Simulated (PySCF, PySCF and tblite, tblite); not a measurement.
# C₅H₁₁BO₃: telling isomers apart by computed NMR, part 2 of 4

PySCF and tblite. Atoms count from 0. Earlier steps stand in the parts before.

## Step 5: Shieldings, isomer A, conformer 2: B3LYP/6-31G*

What the job is given:

```
{"job": {"xc": "B3LYP", "basis": "6-31G*", "kind": "nmr", "pop": false}, "charge": 0, "multiplicity": 1}
C      2.344120    -0.783731     0.933260
O      1.175959     0.000950     0.819460
C      0.937664     0.476599    -0.473872
C     -0.250857     1.443654    -0.438805
C     -1.582926     0.693875    -0.295460
C     -1.833358     0.213930     1.132591
O     -1.649565    -0.407032    -1.189190
B     -0.537300    -0.987955    -1.660350
O      0.729426    -0.581176    -1.374166
H      2.285895    -1.671861     0.298218
H      2.410760    -1.076521     1.978740
H      3.228929    -0.200326     0.652781
H      1.841698     1.006342    -0.837169
H     -0.250065     1.999286    -1.378413
H     -0.117866     2.134817     0.391621
H     -2.400519     1.366348    -0.595365
H     -2.747896    -0.373273     1.161402
H     -1.002729    -0.399615     1.468035
H     -1.935393     1.067196     1.797746
H     -0.651124    -1.889930    -2.394099
```

Log:

```text
coarse grid: 16600 points
cycle   1  E = -447.6358945652  dE =  1.310e+00  |g| = 1.003e+00  |ddm| = 4.080e+00
cycle   2  E = -447.4252834560  dE =  2.106e-01  |g| = 1.467e+00  |ddm| = 1.956e+00
cycle   3  E = -447.8265027833  dE = -4.012e-01  |g| = 1.184e-01  |ddm| = 1.234e+00
cycle   4  E = -447.8289590472  dE = -2.456e-03  |g| = 5.314e-02  |ddm| = 1.249e-01
cycle   5  E = -447.8294897097  dE = -5.307e-04  |g| = 1.832e-02  |ddm| = 4.777e-02
cycle   6  E = -447.8295468868  dE = -5.718e-05  |g| = 5.521e-03  |ddm| = 1.619e-02
cycle   7  E = -447.8295532545  dE = -6.368e-06  |g| = 4.378e-04  |ddm| = 4.585e-03
final grid: 159968 points
cycle   8  E = -447.7570374574  dE = -3.715e-05  |g| = 6.762e-03  |ddm| = 2.650e-02
cycle   9  E = -447.7570324701  dE =  4.987e-06  |g| = 8.372e-03  |ddm| = 1.381e-02
cycle  10  E = -447.7570489369  dE = -1.647e-05  |g| = 9.491e-04  |ddm| = 7.197e-03
cycle  11  E = -447.7570491000  dE = -1.630e-07  |g| = 2.475e-04  |ddm| = 9.353e-04
cycle  12  E = -447.7570491106  dE = -1.067e-08  |g| = 8.347e-05  |ddm| = 2.640e-04
cycle  13  E = -447.7570491119  dE = -1.271e-09  |g| = 3.039e-05  |ddm| = 8.401e-05
cycle  14  E = -447.7570491121  dE = -1.803e-10  |g| = 6.190e-06  |ddm| = 2.797e-05
converged SCF energy = -447.7570491121

GIAO shielding tensors (ppm)
atom      isotropic    diamagn.    paramagn.     s11        s22        s33       span
  0 C      138.050     243.891    -105.841    106.343    121.205    186.602     80.259
  1 O      257.346     395.597    -138.251    198.105    268.602    305.331    107.226
  2 C       98.785     238.582    -139.797     80.539     92.692    123.124     42.585
  3 C      155.401     250.324     -94.923    147.248    158.420    160.536     13.289
  4 C      126.974     237.317    -110.343    102.425    122.654    155.845     53.420
  5 C      167.375     250.583     -83.208    149.165    165.431    187.529     38.365
  6 O      198.850     389.598    -190.748     76.341    184.723    335.487    259.146
  7 B       90.507     200.199    -109.693     77.279     89.283    104.959     27.680
  8 O      193.489     391.960    -198.471     57.982    177.996    344.489    286.507
  9 H       28.419      29.251      -0.832     23.885     27.273     34.098     10.212
 10 H       28.827      29.366      -0.538     24.883     26.947     34.653      9.770
 11 H       29.357      28.795       0.561     25.649     27.082     35.339      9.690
 12 H       27.260      29.775      -2.515     25.358     25.453     30.968      5.610
 13 H       30.383      30.671      -0.289     26.630     29.075     35.443      8.814
 14 H       30.586      31.689      -1.103     28.409     28.957     34.390      5.981
 15 H       28.009      28.712      -0.703     25.352     26.276     32.398      7.045
 16 H       31.117      30.344       0.773     27.472     28.973     36.907      9.435
 17 H       30.127      32.549      -2.422     24.665     31.643     34.074      9.409
 18 H       31.633      31.157       0.476     28.205     29.491     37.204      8.999
 19 H       28.313      30.994      -2.681     25.186     27.312     32.440      7.254
```

Run time: 21 s. Hardware: 1 thread of Arm Neoverse V1, shared host; peak memory 0.89 GiB.

Key values: HOMO -7.50 eV, LUMO 1.40 eV; dipole 2.29 D.

## Step 6: Shieldings, isomer A, conformer 3: B3LYP/6-31G*

What the job is given:

```
{"job": {"xc": "B3LYP", "basis": "6-31G*", "kind": "nmr", "pop": false}, "charge": 0, "multiplicity": 1}
C     -2.799183     0.023254     0.727241
O     -2.126602    -1.096783     0.180336
C     -0.872507    -0.846518    -0.375817
C      0.197076    -0.430119     0.645429
C      1.517533    -0.184955    -0.088209
C      2.584086     0.386437     0.841697
O      1.324095     0.722399    -1.163431
B      0.114668     0.852254    -1.739046
O     -0.971647     0.119806    -1.394959
H     -2.381223     0.307789     1.698804
H     -3.832047    -0.291419     0.860250
H     -2.759642     0.873832     0.042975
H     -0.593062    -1.810951    -0.830121
H      0.306941    -1.206889     1.401075
H     -0.114672     0.501549     1.122117
H      1.878476    -1.132722    -0.516324
H      2.795950    -0.315542     1.643375
H      3.494579     0.574609     0.279943
H      2.242549     1.326163     1.268324
H     -0.010517     1.638484    -2.592692
```

Log:

```text
coarse grid: 16600 points
cycle   1  E = -447.6297897106  dE =  1.310e+00  |g| = 1.011e+00  |ddm| = 4.072e+00
cycle   2  E = -447.4131264823  dE =  2.167e-01  |g| = 1.487e+00  |ddm| = 1.988e+00
cycle   3  E = -447.8233550264  dE = -4.102e-01  |g| = 1.195e-01  |ddm| = 1.253e+00
cycle   4  E = -447.8260798412  dE = -2.725e-03  |g| = 4.666e-02  |ddm| = 1.284e-01
cycle   5  E = -447.8265287132  dE = -4.489e-04  |g| = 1.552e-02  |ddm| = 4.534e-02
cycle   6  E = -447.8265675416  dE = -3.883e-05  |g| = 6.091e-03  |ddm| = 1.443e-02
cycle   7  E = -447.8265747768  dE = -7.235e-06  |g| = 6.700e-04  |ddm| = 4.876e-03
final grid: 159968 points
cycle   8  E = -447.7545747346  dE = -4.108e-05  |g| = 7.096e-03  |ddm| = 2.806e-02
cycle   9  E = -447.7545688706  dE =  5.864e-06  |g| = 8.879e-03  |ddm| = 1.455e-02
cycle  10  E = -447.7545874460  dE = -1.858e-05  |g| = 1.022e-03  |ddm| = 7.852e-03
cycle  11  E = -447.7545876448  dE = -1.988e-07  |g| = 2.148e-04  |ddm| = 1.087e-03
cycle  12  E = -447.7545876532  dE = -8.370e-09  |g| = 5.546e-05  |ddm| = 2.247e-04
cycle  13  E = -447.7545876538  dE = -5.795e-10  |g| = 2.690e-05  |ddm| = 7.181e-05
converged SCF energy = -447.7545876538

GIAO shielding tensors (ppm)
atom      isotropic    diamagn.    paramagn.     s11        s22        s33       span
  0 C      145.914     245.492     -99.578    120.393    130.590    186.757     66.364
  1 O      284.379     388.699    -104.320    229.126    291.258    332.753    103.627
  2 C       98.976     241.219    -142.243     77.642    100.466    118.820     41.178
  3 C      153.749     253.273     -99.524    144.087    153.002    164.158     20.072
  4 C      125.207     240.757    -115.550    102.537    115.578    157.506     54.969
  5 C      167.560     248.724     -81.164    152.849    159.797    190.032     37.183
  6 O      197.349     389.093    -191.744     83.570    189.814    318.663    235.093
  7 B       89.807     200.499    -110.693     79.630     88.665    101.124     21.494
  8 O      186.178     391.416    -205.238     96.262    184.478    277.792    181.530
  9 H       29.261      30.346      -1.086     24.727     28.309     34.746     10.018
 10 H       29.151      28.800       0.351     25.182     27.285     34.986      9.804
 11 H       28.725      29.709      -0.984     24.520     27.811     33.844      9.324
 12 H       26.703      30.195      -3.493     23.384     26.601     30.123      6.739
 13 H       30.758      32.758      -2.000     26.523     30.997     34.753      8.230
 14 H       30.648      35.097      -4.450     26.183     32.196     33.563      7.381
 15 H       27.987      30.632      -2.645     25.501     26.747     31.712      6.211
 16 H       31.515      30.060       1.454     27.629     29.824     37.091      9.462
 17 H       30.852      29.064       1.788     27.077     28.727     36.753      9.676
 18 H       31.447      30.898       0.549     28.203     30.556     35.582      7.379
 19 H       28.386      31.025      -2.639     25.161     27.414     32.582      7.421
```

Run time: 19 s. Hardware: 1 thread of Arm Neoverse V1, shared host; peak memory 0.82 GiB.

In short: HOMO -7.15 eV, LUMO 1.15 eV; dipole 2.43 D.

## Step 7: The ensemble, isomer A: properties at B3LYP/6-31G*

What the job is given:

```
{"job": {"study": "conf", "smiles": "CO[C@@H]1C[C@H](C)OBO1", "search": {"seed": 3792, "n_embed": 90, "ff_keep": 18, "window": 2.5, "nmax": 6, "temps": [250, 298.15, 350], "t_ref": 298.15, "order": 0.002}, "level": {"nmr": {"xc": "B3LYP", "basis": "6-31G*"}}, "kind": "conf"}, "charge": 0, "multiplicity": 1}
C      3.210018    -0.344816    -0.460259
O      1.896419    -0.866125    -0.475574
C      0.949928    -0.037190     0.120279
C     -0.384822    -0.782272     0.128910
C     -1.503570     0.155538     0.585808
C     -2.876808    -0.491757     0.434680
O     -1.485758     1.358343    -0.167748
B     -0.341896     1.795552    -0.724965
O      0.854777     1.176863    -0.587808
H      3.832566    -1.085408    -0.956609
H      3.555180    -0.197802     0.570101
H      3.260073     0.606472    -0.995309
H      1.266346     0.211042     1.155804
H     -0.313325    -1.653646     0.777355
H     -0.577766    -1.112640    -0.893378
H     -1.342291     0.426983     1.641125
H     -2.936206    -1.389368     1.043830
H     -3.646668     0.207384     0.748919
H     -3.051032    -0.752381    -0.606002
H     -0.370313     2.785906    -1.342195
```

Log:

```text
conformer  sym    E(xTB)   E(DFT)   G(298.15 K)  weight  dipole/D
    1     C1      0.333    0.000    0.000   0.7228    2.217
    2     C1      0.000    0.176    0.603   0.2614    2.286
    3     C1      1.542    2.076    2.262   0.0159    2.431

mean shielding (ppm) by class
class atoms           250 K   298.15 K      350 K
  0 C  0            138.633    138.675    138.742
  1 O  1            266.254    266.154    266.165
  2 C  2             97.461      97.51     97.554
  3 C  3            151.416    151.544    151.652
  4 C  4            126.407    126.413    126.412
  5 C  5            167.656    167.647    167.641
  6 O  6            199.589    199.551    199.511
  7 B  7             90.425     90.422     90.417
  8 O  8            185.373    185.603    185.781
  9 H  9,10,11       28.847      28.85     28.852
 10 H  12            27.157     27.156     27.153
 11 H  13            30.499     30.498     30.498
 12 H  14            30.809     30.802     30.795
 13 H  15            27.992     27.992     27.992
 14 H  16,17,18      31.212     31.206     31.201
 15 H  19            28.388     28.385     28.384
```

The search (ETKDG and KDG, UFF, GFN2-xTB) embedded 90 structures, kept 12 distinct ones after the force field and 3 after xTB; 3 were carried on (window 2.5 kcal/mol at the search's own energies). Energies: B3LYP/6-31G* with D3(BJ).

The conformers at 298 K:

```csv
no.,group,mirror pair,ΔE xTB,ΔE DFT,ΔG,weight (%),μ (D),C0–O1–C2–O8 (°),"A, B, C (GHz)"
1,C1,no,0.33,0.00,0.00,72.3,2.22,63,"3.59, 1.07, 0.87"
2,C1,no,0.00,0.18,0.60,26.1,2.29,63,"2.52, 1.45, 1.19"
3,C1,no,1.54,2.08,2.26,1.6,2.43,-58,"3.05, 1.17, 0.96"
```

Energies in kcal/mol. ΔG holds xTB vibrations and rotation, symmetry numbers and mirror pairs.

Weights (%) by temperature:

```csv
no.,250 K,298 K,350 K
1,74.9,72.3,69.9
2,24.2,26.1,27.5
3,0.8,1.6,2.6
```

How the weights hang on the way they are made:

```csv
scheme,1,2,3,mean μ (D)
DFT free energy,72,26,2,2.24
"DFT energy, symmetry counted",56,42,2,2.25
DFT energy alone,56,42,2,2.25
"xTB energy, symmetry counted",35,61,4,2.27
xTB free energy,51,44,5,2.26
lowest conformer only,100,0,0,2.22
equal weights,33,33,33,2.31
conformers found from three starts alone,73,27,0,2.23
```

Shifts against references run at the same level ($^{13}$C TMS 191.9, $^{1}$H TMS 32.51, $^{17}$O H2O 323.1 ppm of shielding), by class of atoms, at 298 K:

```csv
atoms,environment,no. 1,no. 2,no. 3,average
C2,sp3 carbon bearing two oxygens,94.9,93.1,92.9,94.4
C4,sp3 CH bonded to O,65.7,64.9,66.7,65.5
C0,methyl carbon bonded to O,53.2,53.9,46.0,53.2
C3,sp3 CH2 in a ring,41.8,36.5,38.2,40.4
C5,methyl carbon,24.2,24.5,24.3,24.3
H12,hydrogen on an sp3 carbon bearing two oxygens,5.38,5.25,5.80,5.35
H15,hydrogen on an sp3 CH bonded to O,4.52,4.50,4.52,4.51
H19,"hydrogen on a boron bonded to 2 O, in a 6-membered ring",4.09,4.19,4.12,4.12
"H9, H10, H11",hydrogen on a methyl carbon bonded to O,3.67,3.64,3.46,3.66
H13,hydrogen on an sp3 CH2 in a ring,1.97,2.12,1.75,2.01
H14,hydrogen on an sp3 CH2 in a ring,1.62,1.92,1.86,1.70
"H16, H17, H18",hydrogen on a methyl carbon,1.21,1.55,1.23,1.30
O8,"oxygen bonded to C, B, in a 6-membered ring",140.4,129.7,137.0,137.5
O6,"oxygen bonded to C, B, in a 6-membered ring",123.3,124.3,125.8,123.6
O1,ether oxygen,54.2,65.8,38.8,57.0
B7,"boron bonded to 2 O, H, in a 6-membered ring",90.4 (σ),90.5 (σ),89.8 (σ),90.4 (σ)
```

Effective distances for nuclear Overhauser effects, ⟨r⁻⁶⟩^(−1/6) over all pairs of two classes (Å): H13···H14 1.78; H12···H13 2.45; H13···H15 2.45; H15···H16 2.60; H9···H12 2.73; H12···H15 2.79; H14···H16 2.85; H12···H14 2.87.

## Step 8: GFN2-xTB relaxation, isomer B, conformer 1

What the job is given:

```
{"job": {"xc": "GFN2-xTB", "basis": "xTB", "kind": "relax"}, "charge": 0, "multiplicity": 1}
C      3.035000     0.414000    -0.745300
O      1.673300     0.726800    -0.470900
C      1.037600    -0.406200     0.108600
C     -0.244300     0.092800     0.836500
C     -1.305600     0.596100    -0.174200
C     -2.736100     0.360600     0.319800
O     -1.161200     0.091200    -1.508900
B     -0.564900    -1.256000    -1.468000
O      0.793400    -1.384200    -0.907400
H      3.485600     1.292600    -1.236700
H      3.593000     0.219700     0.189100
H      3.109200    -0.449800    -1.438800
H      1.662900    -0.871200     0.899400
H      0.020800     0.891000     1.562700
H     -0.655600    -0.760200     1.432200
H     -1.172700     1.700600    -0.241700
H     -2.936400    -0.723500     0.411000
H     -2.870700     0.830100     1.317500
H     -3.460700     0.810800    -0.380700
H     -1.307700    -2.164800    -1.305700
```

Log:

```text
step      E/eV     max force
  0    -810.57074    2.880
  1    -810.94052    1.904
  2    -811.16548    1.574
  3    -811.25319    1.104
  4    -811.41515    1.200
  5    -811.48691    1.016
  6    -811.60620    1.033
  7    -811.66260    0.841
  8    -811.78829    0.489
  9    -811.82845    0.518
 10    -811.89206    0.528
 11    -811.93891    0.665
 12    -811.98962    0.590
 13    -812.03598    0.549
 14    -812.08021    0.524
 15    -812.12009    0.396
 16    -812.14608    0.349
 17    -812.17259    0.355
 18    -812.19358    0.336
 19    -812.21433    0.320
 20    -812.23159    0.323
 21    -812.24530    0.277
 22    -812.25484    0.231
 23    -812.26208    0.193
 24    -812.26856    0.194
 25    -812.27414    0.196
 26    -812.27910    0.171
 27    -812.28305    0.158
 28    -812.28681    0.151
 29    -812.29077    0.162
 30    -812.29503    0.188
 31    -812.29957    0.192
 32    -812.30462    0.164
 33    -812.31030    0.178
 34    -812.31613    0.162
 35    -812.32052    0.115
 36    -812.32288    0.080
 37    -812.32425    0.079
 38    -812.32542    0.075
 39    -812.32655    0.074
 40    -812.32765    0.077
 41    -812.32863    0.070
 42    -812.32953    0.080
 43    -812.33049    0.084
 44    -812.33161    0.080
 45    -812.33286    0.075
 46    -812.33415    0.090
 47    -812.33550    0.104
 48    -812.33709    0.111
 49    -812.33906    0.102
 50    -812.34093    0.087
 51    -812.34234    0.070
 52    -812.34340    0.081
 53    -812.34451    0.079
 54    -812.34597    0.082
 55    -812.34790    0.098
 56    -812.35018    0.116
 57    -812.35268    0.124
 58    -812.35509    0.096
 59    -812.35693    0.069
 60    -812.35790    0.088
 61    -812.35850    0.053
 62    -812.35889    0.046
 63    -812.35930    0.037
 64    -812.35930    0.037
 65    -812.35944    0.031
 66    -812.35965    0.025
 67    -812.35974    0.029
 68    -812.35998    0.034
 69    -812.36014    0.027
 70    -812.36026    0.026
 71    -812.36033    0.024
 72    -812.36040    0.024
 73    -812.36048    0.028
 74    -812.36056    0.022
 75    -812.36064    0.020
 76    -812.36071    0.021
 77    -812.36077    0.020
 78    -812.36081    0.017
 79    -812.36083    0.011
 80    -812.36085    0.013
 81    -812.36087    0.011
 82    -812.36089    0.009
 83    -812.36090    0.009
 84    -812.36091    0.008
 85    -812.36093    0.011
 86    -812.36095    0.013
 87    -812.36098    0.011
 88    -812.36101    0.014
 89    -812.36104    0.013
 90    -812.36107    0.013
 91    -812.36111    0.014
 92    -812.36115    0.015
 93    -812.36119    0.016
 94    -812.36122    0.014
 95    -812.36124    0.013
 96    -812.36127    0.011
 97    -812.36129    0.011
 98    -812.36132    0.012
 99    -812.36134    0.011
100    -812.36135    0.008
101    -812.36137    0.007
102    -812.36138    0.007
103    -812.36139    0.006
104    -812.36139    0.006
105    -812.36140    0.006
106    -812.36140    0.006
107    -812.36141    0.007
108    -812.36142    0.007
109    -812.36142    0.005
110    -812.36142    0.003
```

Gain 1.791 eV; displacement 0.47 Å root mean square.

GFN2-xTB relaxation, isomer B, conformer 2:

What the job is given:

```
{"job": {"xc": "GFN2-xTB", "basis": "xTB", "kind": "relax"}, "charge": 0, "multiplicity": 1}
C      3.093000    -0.010800     0.000500
O      2.046500    -0.960200    -0.106400
C      0.806200    -0.358800     0.145600
C     -0.304500    -1.312800    -0.371600
C     -1.722000    -0.808000     0.032600
C     -2.227300     0.314200    -0.904200
O     -1.823200    -0.436000     1.392000
B     -0.686900     0.440300     1.762500
O      0.659400    -0.113900     1.534400
H      2.999500     0.748800    -0.804300
H      3.088300     0.485600     0.995900
H      4.053900    -0.528900    -0.119400
H      0.709700     0.599100    -0.431400
H     -0.143900    -2.317400     0.103500
H     -0.226900    -1.437800    -1.462900
H     -2.417500    -1.659900    -0.117800
H     -1.566200     1.212200    -0.845700
H     -2.252000    -0.048800    -1.952600
H     -3.250800     0.615600    -0.599200
H     -0.840100     1.609200     1.745500
```

Log:

```text
step      E/eV     max force
  0    -810.45904    2.928
  1    -810.79833    1.676
  2    -810.96171    1.294
  3    -811.02426    1.079
  4    -811.18082    1.339
  5    -811.26854    1.293
  6    -811.46655    1.264
  7    -811.57874    1.380
  8    -811.70209    0.882
  9    -811.82185    0.546
 10    -811.89733    0.572
 11    -811.97115    0.480
 12    -812.02337    0.558
 13    -812.06706    0.535
 14    -812.11156    0.493
 15    -812.15510    0.587
 16    -812.19427    0.419
 17    -812.22240    0.346
 18    -812.24279    0.264
 19    -812.25659    0.256
 20    -812.26706    0.192
 21    -812.27385    0.153
 22    -812.27919    0.161
 23    -812.28297    0.130
 24    -812.28556    0.124
 25    -812.28730    0.089
 26    -812.28874    0.087
 27    -812.29004    0.081
 28    -812.29114    0.074
 29    -812.29218    0.080
 30    -812.29341    0.076
 31    -812.29492    0.106
 32    -812.29641    0.098
 33    -812.29748    0.056
 34    -812.29810    0.055
 35    -812.29857    0.056
 36    -812.29908    0.052
 37    -812.29953    0.041
 38    -812.29981    0.037
 39    -812.29981    0.037
 40    -812.29990    0.026
 41    -812.30011    0.021
 42    -812.30016    0.020
 43    -812.30030    0.020
 44    -812.30038    0.022
 45    -812.30053    0.035
 46    -812.30068    0.042
 47    -812.30085    0.034
 48    -812.30099    0.024
 49    -812.30111    0.023
 50    -812.30122    0.033
 51    -812.30132    0.034
 52    -812.30143    0.023
 53    -812.30152    0.020
 54    -812.30158    0.017
 55    -812.30162    0.016
 56    -812.30165    0.014
 57    -812.30167    0.011
 58    -812.30169    0.011
 59    -812.30171    0.010
 60    -812.30173    0.010
 61    -812.30175    0.010
 62    -812.30177    0.010
 63    -812.30179    0.013
 64    -812.30182    0.016
 65    -812.30184    0.014
 66    -812.30187    0.015
 67    -812.30189    0.014
 68    -812.30192    0.011
 69    -812.30194    0.011
 70    -812.30195    0.009
 71    -812.30196    0.007
 72    -812.30197    0.004
 73    -812.30197    0.006
 74    -812.30198    0.005
 75    -812.30198    0.006
 76    -812.30199    0.006
 77    -812.30199    0.005
 78    -812.30200    0.005
 79    -812.30200    0.007
 80    -812.30201    0.008
 81    -812.30202    0.008
 82    -812.30203    0.009
 83    -812.30204    0.009
 84    -812.30206    0.009
 85    -812.30207    0.008
 86    -812.30208    0.007
 87    -812.30209    0.006
 88    -812.30209    0.006
 89    -812.30210    0.004
 90    -812.30210    0.003
```

Relaxing gained 1.843 eV and moved the atoms by 0.38 Å on average (rms).

(Part 2 of 4 ends here.)
